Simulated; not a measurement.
# BN (boron nitride) at UCCSDT/6-31G

Aim: the electronic atomisation energy of BN (boron nitride) at UCCSDT/6-31G, from 3 runs. 

The results are computed with an electronic-structure code.

66 further runs of the same task are left out: 66 set aside as unsound or not needed.

**1. The system as given**

BN has 2 atoms, charge 0, and is taken as a triplet. As SMILES, `B#N`. Geometry: relaxed at GFN2-xTB.

Bond lengths: B1–N2 1.268 Å.

**2. A single-point energy at UCCSDT/6-31G**

The input, input.yaml:

```yaml
crystal:
  periodic: [false, false, false]
  atoms:
    - symbol: B
      position_ang: [0.000000, 0.000000, 0.000000]
    - symbol: N
      position_ang: [0.000000, 0.000000, 1.268430]
basis:
  gaussian: {orbitals: 6-31G}
magnetization: {spin_polarized: true, initial_magnetization: 2}
correlation: {method: ccsdt, frozen_orbitals: {B: 1, "N": 1}}
accuracy: high
scf: {omitted_lower_state_checks: [cluster_reference, increment]}
```

On the command line:

```
$ dft run input.yaml --threads 1 --pin off --max-ram 2610MiB --events-out events.jsonl --progress --plain --runs-dir runs
```

Output:

```text
Warning: RAYON_NUM_THREADS=1 ignored (pool sized by the plan → 1); use --threads N
Functional definition: HF
  name "HF"
  exchange = exact_x
  correlation = 0
these checks for a lower state are left out or cut short: cluster_reference, increment
417 factors; integrals over basis functions are off by at most 3.1e-9 eV
mean field evaluation 1: about -2146.4398 eV, gradient 1.5e1 eV
mean field evaluation 2: about -2146.4441 eV, gradient 1.5e1 eV
mean field evaluation 4: about -2147.9892 eV, gradient 2.7e0 eV
mean field evaluation 8: about -2148.3742 eV, gradient 5.4e-1 eV
mean field evaluation 16: about -2148.4034 eV, gradient 2.1e-8 eV
mean field evaluation 32: about -2148.4034 eV, gradient 2.8e-8 eV
mean field evaluation 64: about -2147.2446 eV, gradient 9.0e-1 eV
mean field evaluation 96: about -2147.1266 eV, gradient 4.6e-4 eV
mean field evaluation 128: about -2148.4009 eV, gradient 2.5e-1 eV
mean field -2148.40337683 eV, -78.9523678584 hartree, gradient 3.7e-8 eV, S^2 2.050443; 12 other end points of the search recorded, 0 dependent functions left out
2 core orbitals not correlated: weight in the atoms' cores, before any rotation towards them, 1.000 or more for the frozen orbitals, at most 0.000 for the correlated occupied ones
reference -2148.40337683 eV, -78.9523678584 hartree; 5, 3 occupied and 11, 13 virtual orbitals, 417 factors
second order -3.24099030 eV of doubles, -0.00000000 eV of singles
cycle   1  -3.37161146 eV  change   -1.3e-1 eV  update   8.5e-2
cycle   2  -3.60378906 eV  change   -2.3e-1 eV  update   4.3e-2
cycle   3  -3.79599859 eV  change   -1.9e-1 eV  update   3.3e-2
cycle   4  -3.82828144 eV  change   -3.2e-2 eV  update   1.7e-2
cycle   5  -3.84489881 eV  change   -1.7e-2 eV  update   1.2e-2
cycle   6  -3.86074161 eV  change   -1.6e-2 eV  update   5.0e-3
cycle   7  -3.86258803 eV  change   -1.8e-3 eV  update   2.8e-3
cycle   8  -3.86410219 eV  change   -1.5e-3 eV  update   1.1e-3
cycle   9  -3.86422467 eV  change   -1.2e-4 eV  update   5.6e-4
cycle  10  -3.86396479 eV  change    2.6e-4 eV  update   3.4e-4
cycle  11  -3.86410190 eV  change   -1.4e-4 eV  update   2.1e-4
cycle  12  -3.86404858 eV  change    5.3e-5 eV  update   9.6e-5
cycle  13  -3.86409314 eV  change   -4.5e-5 eV  update   4.5e-5
cycle  14  -3.86411558 eV  change   -2.2e-5 eV  update   1.8e-5
cycle  15  -3.86410242 eV  change    1.3e-5 eV  update   8.5e-6
cycle  16  -3.86410028 eV  change    2.1e-6 eV  update   4.8e-6
cycle  17  -3.86409722 eV  change    3.1e-6 eV  update   3.2e-6
cycle  18  -3.86409501 eV  change    2.2e-6 eV  update   1.7e-6
cycle  19  -3.86409510 eV  change   -8.5e-8 eV  update   7.3e-7
cycle  20  -3.86409527 eV  change   -1.7e-7 eV  update   3.2e-7
cycle  21  -3.86409538 eV  change   -1.1e-7 eV  update   1.6e-7
cycle  22  -3.86409542 eV  change   -4.8e-8 eV  update   6.8e-8
cycle  23  -3.86409543 eV  change   -1.1e-9 eV  update   3.5e-8
cycle  24  -3.86409549 eV  change   -6.1e-8 eV  update   2.8e-8
cycle  25  -3.86409549 eV  change   -5.2e-9 eV  update   1.5e-8
cycle  26  -3.86409551 eV  change   -2.0e-8 eV  update   7.9e-9
cycle  27  -3.86409551 eV  change   -1.2e-9 eV  update   2.6e-9
cycle  28  -3.86409551 eV  change   8.2e-10 eV  update   1.4e-9
cycle  29  -3.86409551 eV  change   3.7e-10 eV  update  6.4e-10
cycle  30  -3.86409551 eV  change   5.5e-10 eV  update  2.8e-10
cycle  31  -3.86409551 eV  change   3.3e-10 eV  update  1.5e-10
Total energy: -2152.26747234 eV, -79.0943707493 hartree
Checks for a lower state left out: cluster_reference, increment
```

Run time: 0.76 s. Hardware: 1 thread of AMD EPYC 9R45 (Zen 5), shared host.

**3. The B atom**

The input, input.yaml:

```yaml
crystal:
  periodic: [false, false, false]
  atoms:
    - {symbol: B, position_ang: [0.000000, 0.000000, 0.000000]}
basis:
  gaussian: {orbitals: 6-31G}
magnetization: {spin_polarized: true, initial_magnetization: 1}
correlation: {method: ccsdt, frozen_orbitals: {B: 1}}
accuracy: high
scf: {omitted_lower_state_checks: [cluster_reference, increment]}
```

Run the same way, it converges to -24.56185 Eh (log not shown).

**4. The N atom**

The input, input.yaml:

```yaml
crystal:
  periodic: [false, false, false]
  atoms:
    - {symbol: N, position_ang: [0.000000, 0.000000, 0.000000]}
basis:
  gaussian:
    orbitals: 6-31G
accuracy: high
magnetization:
  spin_polarized: true
  initial_magnetization: 3
scf:
  omitted_lower_state_checks: [cluster_reference, increment]
correlation:
  method: ccsdt
  frozen_orbitals: {"N": 1}
```

Run the same way, it converges to -54.41907 Eh (log not shown).

**5. Outcome**

Level: UCCSDT/6-31G, 2 core orbitals frozen.

| quantity | value |
| --- | --- |
| molecule: total energy | -79.09437 Eh |
| molecule: correlation energy (2 core orbitals frozen) | -142.0 mEh |
| molecule: ⟨S²⟩ of the reference determinant | 2.050 |
| molecule: T1 diagnostic | 0.044 |
| B atom: total energy | -24.56185 Eh |
| B atom: correlation energy (1 core orbital frozen) | -42.4 mEh |
| B atom: ⟨S²⟩ of the reference determinant | 0.750 |
| B atom: T1 diagnostic | 0.006 |
| N atom: total energy | -54.41907 Eh |
| N atom: correlation energy (1 core orbital frozen) | -34.1 mEh |
| N atom: ⟨S²⟩ of the reference determinant | 3.755 |
| N atom: T1 diagnostic | 0.003 |
| electronic atomisation energy | 3.087 eV |

**Reading.** Taking the molecule apart into free atoms costs 3.09 eV (71 kcal/mol), before zero-point energy and without spin-orbit coupling. The basis has no polarisation functions, which makes bonds too weak.
